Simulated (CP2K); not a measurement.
# SiCO2F2 (SMILES O=C1O[Si]1(F)F): MNDO

What is the vertical electron affinity of SiCO2F2 at MNDO? 

The calculation is run with CP2K 2026.2.

3 further runs of the same task are left out: 1 that didn't finish, 2 set aside as unsound or not needed.

## (1) Starting point

SiCO2F2 has 6 atoms, charge 0, and is taken as a singlet. SMILES: `O=C1O[Si]1(F)F`. The shape comes from a force field and isn't a relaxed structure.

Bond lengths: O1–C2 1.266 Å, C2–O3 1.340 Å, C2–Si4 1.700 Å, O3–Si4 1.800 Å, Si4–F5 1.596 Å, Si4–F6 1.652 Å. Angles: O1–C2–O3 140.9°, O1–C2–Si4 147.6°, O3–C2–Si4 71.5°, C2–O3–Si4 63.6°, C2–Si4–O3 44.9°, C2–Si4–F5 123.1°, C2–Si4–F6 120.0°, O3–Si4–F5 103.4°, O3–Si4–F6 101.4°, F5–Si4–F6 110.8°.

## (2) The energy at MNDO

Contents of molecule.xyz:

```xyz
6

O      1.359200    -1.561900     0.970700
C      0.480700    -0.855900     0.393200
O     -0.685600    -0.973300    -0.256600
Si     0.000800     0.686200    -0.137300
F      0.101900     1.153800    -1.660400
F     -1.214800     1.487200     0.644200
```

Contents of run.inp:

```
&global
  project_name run
  run_type ENERGY
  print_level MEDIUM
&end global

&force_eval
  method Quickstep
  &dft
    charge 0
    multiplicity 1
    ! Quickstep
    &qs
      method MNDO
      eps_default 1.0E-10
      &se
        &coulomb
          cutoff [angstrom] 50
          rc_range [angstrom] 0
        &end coulomb
        &exchange
          cutoff [angstrom] 50
          rc_range [angstrom] 0
        &end exchange
      &end se
    &end qs
    &poisson
      periodic NONE
      poisson_solver ANALYTIC
    &end poisson
    &scf
      scf_guess ATOMIC
      eps_scf 1.0E-06
      max_scf 100
      added_mos 2
      &diagonalization
        algorithm STANDARD
      &end diagonalization
      &mixing
        method DIRECT_P_MIXING
        alpha 0.4
      &end mixing
    &end scf
    &print
      &moments
        periodic F
        reference COM
        max_moment 1
      &end moments
      &mo ON
        energies T
        occupation_numbers T
        ndigits 6
        &each
          qs_scf 0
        &end each
        add_last NUMERIC
      &end mo
      &hirshfeld OFF
      &end hirshfeld
    &end print
  &end dft
  &subsys
    ! vacuum box
    &cell
      abc [angstrom] 18.6 19 18.6
      periodic NONE
    &end cell
    &topology
      coord_file_name molecule.xyz
      coord_file_format XYZ
      &center_coordinates
      &end center_coordinates
    &end topology
  &end subsys
&end force_eval
```

The run is started by

```
$ OMP_NUM_THREADS=1 cp2k.psmp run.inp > run.out
```

Log:

```text
CP2K| version string:                                       CP2K version 2026.2
[...]
 GLOBAL| Method name                                                        CP2K
[...]
 GLOBAL| Run type                                                         ENERGY
[...]
                             - Atoms:                                          6
[...]
                             - Spherical basis functions:                     24
[...]
 Number of electrons:                                                         34
[...]
     1 P_Mix/Diag. 0.40E+00    0.0     0.70076528       -60.7013571524 -6.07E+01
[...]
    19 DIIS/Diag.  0.26E-06    0.0     0.00000045       -66.9225990875 -1.63E-12
  *** SCF run converged in    19 steps ***
  Core-core repulsion energy [eV]:                           2673.90237994075869
  Core Hamiltonian energy [eV]:                             -3090.62982928348629
  Two-electron integral energy [eV]:                        -2808.65816620933356
  Electronic energy [eV]:                                   -4494.95891238815329
  Total energy [eV]:                                        -1821.05653244739437
  Atomic reference energy [eV]:                              1811.35906876034073
  Heat of formation [kcal/mol]:                              -223.62884292147896
[...]
 SE_DIPOLE| Moment [Debye]         -1.84850623      -2.83998975      -0.30620770
 SE_DIPOLE| Derivative [a.u.]       0.00000000       0.00000000       0.00000000
 ENERGY| Total FORCE_EVAL ( QS ) energy [hartree]            -66.922599087463539
[...]
```

It took 0.27 s on 1 thread of Arm Neoverse V1, shared host.

## (3) The doublet anion at the same level

molecule.xyz is that of step 2.

Contents of mol.inp:

```
&GLOBAL
  PROJECT mol
  RUN_TYPE ENERGY
  PRINT_LEVEL MEDIUM
&END GLOBAL

&FORCE_EVAL
  METHOD Quickstep
  &DFT
    CHARGE -1
    MULTIPLICITY 2
    UNRESTRICTED_KOHN_SHAM T
    ! Quickstep
    &QS
      METHOD MNDO
      EPS_DEFAULT 1.0E-10
      &SE
        &COULOMB
          CUTOFF [angstrom] 50
          RC_RANGE [angstrom] 0
        &END COULOMB
        &EXCHANGE
          CUTOFF [angstrom] 50
          RC_RANGE [angstrom] 0
        &END EXCHANGE
      &END SE
    &END QS
    &POISSON
      PERIODIC NONE
      POISSON_SOLVER ANALYTIC
    &END POISSON
    ! self-consistent field
    &SCF
      SCF_GUESS ATOMIC
      EPS_SCF 1.0E-06
      MAX_SCF 40
      &OT ON
        MINIMIZER CG
        PRECONDITIONER FULL_ALL
      &END OT
      &OUTER_SCF
        EPS_SCF 1.0E-06
        MAX_SCF 10
      &END OUTER_SCF
    &END SCF
    ! extra output
    &PRINT
      &MOMENTS
        PERIODIC F
        REFERENCE COM
        MAX_MOMENT 1
      &END MOMENTS
      &MO_CUBES
        NLUMO 3
        NHOMO -1
        WRITE_CUBE F
      &END MO_CUBES
      &HIRSHFELD OFF
      &END HIRSHFELD
    &END PRINT
  &END DFT
  &SUBSYS
    &CELL
      ABC [angstrom] 18.6 19 18.6
      PERIODIC NONE
    &END CELL
    &TOPOLOGY
      COORD_FILE_NAME molecule.xyz
      COORD_FILE_FORMAT XYZ
      &CENTER_COORDINATES
      &END CENTER_COORDINATES
    &END TOPOLOGY
  &END SUBSYS
&END FORCE_EVAL
```

The run is started by

```
$ OMP_NUM_THREADS=1 cp2k.psmp -i mol.inp -o mol.out
```

Log:

```text
CP2K| version string:                                       CP2K version 2026.2
[...]
 GLOBAL| Method name                                                        CP2K
[...]
 GLOBAL| Run type                                                         ENERGY
[...]
                             - Atoms:                                          6
[...]
                             - Spherical basis functions:                     24
[...]
 Number of electrons:                                                         18
[...]
     1 OT CG       0.15E+00    0.0     0.22074071       -61.0072874337 -6.10E+01
[...]
    14 OT CG       0.14E+01    0.0     0.00000081       -66.9801686254 -9.71E-10
  *** SCF run converged in    14 steps ***
  Core-core repulsion energy [eV]:                           2673.90237994075869
  Core Hamiltonian energy [eV]:                             -3143.35671145096558
  Two-electron integral energy [eV]:                        -2706.33749546325043
  Electronic energy [eV]:                                   -4496.52545918259148
  Total energy [eV]:                                        -1822.62307924183210
  Atomic reference energy [eV]:                              1811.35906876034073
  Heat of formation [kcal/mol]:                              -259.75427306772963
[...]
 SE_DIPOLE| Moment [Debye]          0.58815620      -2.75803601       1.06452599
 SE_DIPOLE| Derivative [a.u.]       0.00000000       0.00000000       0.00000000
 *** WARNING in qs_scf_post_se.F:140 :: Printing of MO cube files not ***
 *** implemented for Semi-Empirical method.                           ***
 ENERGY| Total FORCE_EVAL ( QS ) energy [hartree]            -66.980168625370752
[...]
```

Run time: 1.4 s. Hardware: 1 thread of Arm Neoverse V1, shared host.

## (4) What came out

At MNDO:

| quantity | value |
| --- | --- |
| singlet SiCO2F2: total energy | -66.92260 Eh |
| singlet SiCO2F2: dipole moment | 3.40 D |
| singlet SiCO2F2: HOMO energy | -10.93 eV |
| singlet SiCO2F2: LUMO energy | -1.32 eV |
| singlet SiCO2F2: HOMO–LUMO gap | 9.61 eV |
| singlet SiCO2F2: heat of formation | -223.6 kcal/mol |
| doublet anion: total energy | -66.98017 Eh |
| doublet anion: heat of formation | -259.8 kcal/mol |
| vertical electron affinity (to the doublet anion) | 1.567 eV |

At fixed nuclei the extra electron is bound by 1.57 eV (151 kJ/mol). A minimal valence basis can't be trusted even for the sign of an electron affinity.
